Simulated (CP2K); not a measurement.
# GeCl2 (SMILES [Cl][Ge][Cl]): PM3

Aim: the energy difference between two shapes of GeCl2 at PM3, from 2 runs. 

The calculation is run with CP2K 2026.2.

**1. The system as given**

The species is GeCl2 (3 atoms), meant as a singlet with charge 0. SMILES: `[Cl][Ge][Cl]`. The shape comes from GFN2-xTB, which is rough for such elements, and wasn't checked as a minimum.

Bond lengths: Ge1–Cl2 2.162 Å, Ge1–Cl3 2.162 Å. Angles: Cl2–Ge1–Cl3 99.5°.

**2. Energy and gradient at PM3**

The input, gas.inp:

```
&GLOBAL
    PROJECT gas
    RUN_TYPE ENERGY_FORCE
    PRINT_LEVEL MEDIUM
&END GLOBAL

&FORCE_EVAL
    METHOD QUICKSTEP
    &DFT
        # Quickstep
        &QS
            METHOD PM3
            EPS_DEFAULT 1.0E-10
            &SE
                &COULOMB
                    CUTOFF [angstrom] 50
                    RC_RANGE [angstrom] 0
                &END COULOMB
                &EXCHANGE
                    CUTOFF [angstrom] 50
                    RC_RANGE [angstrom] 0
                &END EXCHANGE
            &END SE
        &END QS
        # cluster boundary conditions
        &POISSON
            PERIODIC NONE
            POISSON_SOLVER ANALYTIC
        &END POISSON
        &SCF
            SCF_GUESS ATOMIC
            EPS_SCF 1.0E-07
            MAX_SCF 40
            &OT
                MINIMIZER DIIS
                PRECONDITIONER FULL_SINGLE_INVERSE
            &END OT
            &OUTER_SCF
                EPS_SCF 1.0E-07
                MAX_SCF 10
            &END OUTER_SCF
        &END SCF
        # extra output
        &PRINT
            &MOMENTS
                PERIODIC F
                REFERENCE COM
                MAX_MOMENT 1
            &END MOMENTS
            &MO_CUBES
                NLUMO 5
                NHOMO -1
                WRITE_CUBE F
            &END MO_CUBES
            &HIRSHFELD OFF
            &END HIRSHFELD
        &END PRINT
    &END DFT
    # structure
    &SUBSYS
        &CELL
            ABC 13.3 10 11.4
            PERIODIC NONE
        &END CELL
        &COORD
            Ge     0.004890    -0.007110    -0.931180
            Cl     1.647840    -0.018820     0.474730
            Cl    -1.652730     0.025930     0.456450
        &END COORD
        &TOPOLOGY
            &CENTER_COORDINATES
            &END CENTER_COORDINATES
        &END TOPOLOGY
    &END SUBSYS
    &PRINT
        &FORCES ON
        &END FORCES
    &END PRINT
&END FORCE_EVAL
```

Run with:

```sh
$ OMP_NUM_THREADS=1 cp2k.psmp gas.inp > gas.out
```

Standard output:

```text
CP2K| version string:                                       CP2K version 2026.2
[...]
 GLOBAL| Method name                                                        CP2K
[...]
 GLOBAL| Run type                                                   ENERGY_FORCE
[...]
                             - Atoms:                                          3
[...]
                             - Spherical basis functions:                     12
[...]
 Number of electrons:                                                         18
[...]
     1 OT DIIS     0.80E-01    0.0     0.60403697       -24.8851785080 -2.49E+01
[...]
     9 OT DIIS     0.80E-01    0.0     0.00000009       -26.5809523552 -1.53E-13
  *** SCF run converged in     9 steps ***
  Core-core repulsion energy [eV]:                            498.69637700933828
  Core Hamiltonian energy [eV]:                             -1106.37754712223568
  Two-electron integral energy [eV]:                         -231.24665539504409
  Electronic energy [eV]:                                   -1222.00087481975766
  Total energy [eV]:                                         -723.30449781041943
  Atomic reference energy [eV]:                               720.80083418652430
  Heat of formation [kcal/mol]:                               -57.73585932822096
[...]
 SE_DIPOLE| Moment [Debye]         -0.02440972       0.03731325       4.88889922
 SE_DIPOLE| Derivative [a.u.]       0.00000000       0.00000000       0.00000000
 *** WARNING in qs_scf_post_se.F:140 :: Printing of MO cube files not ***
 *** implemented for Semi-Empirical method.                           ***
 ENERGY| Total FORCE_EVAL ( QS ) energy [hartree]            -26.580952355209021
 FORCES| Atomic forces [hartree/bohr]
 FORCES|   Atom     x               y               z               |f|
 FORCES|      1  1.03030074E-04 -9.35895313E-05 -1.21913140E-02   1.21921086E-02
 FORCES|      2  7.80485048E-03 -5.98538525E-05  6.12266526E-03   9.91999513E-03
 FORCES|      3 -7.90788055E-03  1.53443384E-04  6.06864877E-03   9.96928370E-03
 FORCES| Sum    -5.55111512E-17 -8.67361738E-19 -5.55111512E-17
 FORCES| Total atomic force                                       7.85094143E-17
[...]
```

It took 0.8 s on 1 thread of Arm Neoverse N1, shared host; peak memory 0.14 GiB.

**3. The distorted shape at the same level**

The input, run.inp:

```
&GLOBAL
 PROJECT run
 RUN_TYPE ENERGY_FORCE
 PRINT_LEVEL MEDIUM
&END GLOBAL
&FORCE_EVAL
 METHOD QUICKSTEP
 &DFT
  CHARGE 0
  MULTIPLICITY 1
  &QS
   METHOD PM3
   EPS_DEFAULT 1.0E-10
   &SE
    &COULOMB
     CUTOFF [angstrom] 50
     RC_RANGE [angstrom] 0
    &END COULOMB
    &EXCHANGE
     CUTOFF [angstrom] 50
     RC_RANGE [angstrom] 0
    &END EXCHANGE
   &END SE
  &END QS
  &POISSON
   PERIODIC NONE
   POISSON_SOLVER ANALYTIC
  &END POISSON
  &SCF
   SCF_GUESS ATOMIC
   EPS_SCF 1.0E-07
   MAX_SCF 40
   &OT ON
    MINIMIZER DIIS
    PRECONDITIONER FULL_SINGLE_INVERSE
   &END OT
   &OUTER_SCF
    EPS_SCF 1.0E-07
    MAX_SCF 10
   &END OUTER_SCF
  &END SCF
  &PRINT
   &MOMENTS
    PERIODIC F
    REFERENCE COM
    MAX_MOMENT 1
   &END MOMENTS
   &MO_CUBES
    NLUMO 5
    NHOMO -1
    WRITE_CUBE F
   &END MO_CUBES
   &HIRSHFELD OFF
   &END HIRSHFELD
  &END PRINT
 &END DFT
 &SUBSYS
  &CELL
   ABC [angstrom] 13.3 10.1 11.4
   PERIODIC NONE
  &END CELL
  &COORD
   Ge    -0.004043    -0.005622    -0.941553
   Cl     1.636017    -0.045183     0.475211
   Cl    -1.659546     0.033293     0.475974
  &END COORD
  &TOPOLOGY
   &CENTER_COORDINATES
   &END CENTER_COORDINATES
  &END TOPOLOGY
 &END SUBSYS
 &PRINT
  &FORCES ON
  &END FORCES
 &END PRINT
&END FORCE_EVAL
```

Run with:

```sh
$ OMP_NUM_THREADS=1 cp2k.psmp -i run.inp -o run.out
```

Standard output:

```text
CP2K| version string:                                       CP2K version 2026.2
[...]
 GLOBAL| Method name                                                        CP2K
[...]
 GLOBAL| Run type                                                   ENERGY_FORCE
[...]
                             - Atoms:                                          3
[...]
                             - Spherical basis functions:                     12
[...]
 Number of electrons:                                                         18
[...]
     1 OT DIIS     0.80E-01    0.0     0.60362142       -24.8974316287 -2.49E+01
[...]
     9 OT DIIS     0.80E-01    0.0     0.00000008       -26.5812996093 -1.49E-13
  *** SCF run converged in     9 steps ***
  Core-core repulsion energy [eV]:                            497.88640331226350
  Core Hamiltonian energy [eV]:                             -1106.28554593777949
  Two-electron integral energy [eV]:                         -229.82960890020186
  Electronic energy [eV]:                                   -1221.20035038788069
  Total energy [eV]:                                         -723.31394707561708
  Atomic reference energy [eV]:                               720.80083418652430
  Heat of formation [kcal/mol]:                               -57.95376457755022
[...]
 SE_DIPOLE| Moment [Debye]         -0.06658160      -0.00021201       5.02348749
 SE_DIPOLE| Derivative [a.u.]       0.00000000       0.00000000       0.00000000
 *** WARNING in qs_scf_post_se.F:140 :: Printing of MO cube files not ***
 *** implemented for Semi-Empirical method.                           ***
 ENERGY| Total FORCE_EVAL ( QS ) energy [hartree]            -26.581299609330500
 FORCES| Atomic forces [hartree/bohr]
 FORCES|   Atom     x               y               z               |f|
 FORCES|      1 -1.14310967E-03  3.06179679E-05 -9.53638080E-03   9.60469656E-03
 FORCES|      2  7.35756132E-03 -1.77090147E-04  5.28052088E-03   9.05808867E-03
 FORCES|      3 -6.21445165E-03  1.46472179E-04  4.25585992E-03   7.53347244E-03
 FORCES| Sum    -5.55111512E-17  0.00000000E+00  5.55111512E-17
 FORCES| Total atomic force                                       7.85046229E-17
[...]
```

Wall time 0.8 s (1 thread of Arm Neoverse N1, shared host); peak memory 0.14 GiB.

**4. Outcome**

At PM3:

```
                                              quantity           value
                             first shape: total energy    -26.58095 Eh
                            first shape: dipole moment          4.89 D
first shape: heat of formation at this unrelaxed shape  -57.7 kcal/mol
                 first shape: largest force on an atom      0.627 eV/Å
                         distorted shape: total energy    -26.58130 Eh
                        distorted shape: dipole moment          5.02 D
                    distorted shape: heat of formation  -58.0 kcal/mol
             distorted shape: largest force on an atom      0.494 eV/Å
                energy change with the atoms displaced       -0.009 eV
```

In words: With the atoms displaced the energy falls by 0.01 eV (0.9 kJ/mol). The first shape isn't relaxed at this level, so the change isn't measured from a minimum. The largest force (first shape) is 0.63 eV/Å: the shape isn't a stationary point for this species at this level.
